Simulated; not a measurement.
# ZnPt: the cost of one run

Computed with an electronic-structure code (DFT PBE, scalar-relativistic, plane waves, PAW, unless a step's input says otherwise).

2 further runs of the same task are left out: 2 set aside as unsound or not needed.

**1. The starting structure**

It takes space group P4/mmm (No. 123, tetragonal). Conventional cell: a = 3.070 Å, b = 3.070 Å, c = 3.817 Å, α = 90.00°, β = 90.00°, γ = 90.00°. Hg (site symmetry 4/mmm) is surrounded by 8 Pd at 2.89 Å and 4 Hg at 3.07 Å. Pd (site symmetry 4/mmm) is surrounded by 8 Hg at 2.89 Å and 4 Pd at 3.07 Å.

As a file:

```cif
data_structure
_symmetry_space_group_name_H-M 'P4/mmm'
_symmetry_Int_Tables_number 123
_cell_length_a 3.0704
_cell_length_b 3.0704
_cell_length_c 3.8169
_cell_angle_alpha 90.000
_cell_angle_beta 90.000
_cell_angle_gamma 90.000
_cell_volume 35.98
loop_
_atom_site_label
_atom_site_type_symbol
_atom_site_symmetry_multiplicity
_atom_site_Wyckoff_symbol
_atom_site_fract_x
_atom_site_fract_y
_atom_site_fract_z
_atom_site_occupancy
Hg1 Hg 1 a 0.00000 0.00000 0.00000 1
Pd1 Pd 1 d 0.50000 0.50000 0.50000 1
```

This cell was relaxed beforehand with the same method: volume 17.99 Å³/atom, gap on the mesh none (metal).

**2. The substitution Hg → Zn, Pd → Pt**

The start of ZnPt: fractional positions of relaxed HgPd, cell scaled by 0.967, a guess from tabulated radii.

**3. Quick check of gap, pressure and forces (ZnPt)**

The input, input.yaml:

```yaml
crystal:
  lattice:
    - [2.970523531, 0.0, 0.0]
    - [0.0, 2.970523531, 0.0]
    - [0.0, 0.0, 3.6927163949]
  atoms:
    - { symbol: Zn, position: [0.0, 0.0, 0.0] }
    - { symbol: Pt, position: [0.5, 0.5, 0.5] }
basis:
  ecutwfc: 420
kpoints:
  mp_grid: { grid: [6, 6, 6] }
hamiltonian:
  xc: pbe
scf:
  occupations: { method: gaussian, width: 0.1 }
output:
  forces: true
  stress: true
  eigenvalues: true
```

Run with:

```
$ dft run input.yaml --threads 1 --pin off --max-ram 1331MiB --backend cpu --events-out ev --progress --plain --runs-dir out
```

Q: Estimate wall time and peak memory on 1 thread of an x86-64 CPU, shared host.

About 1.2 s, with a peak of 0.36 GiB.
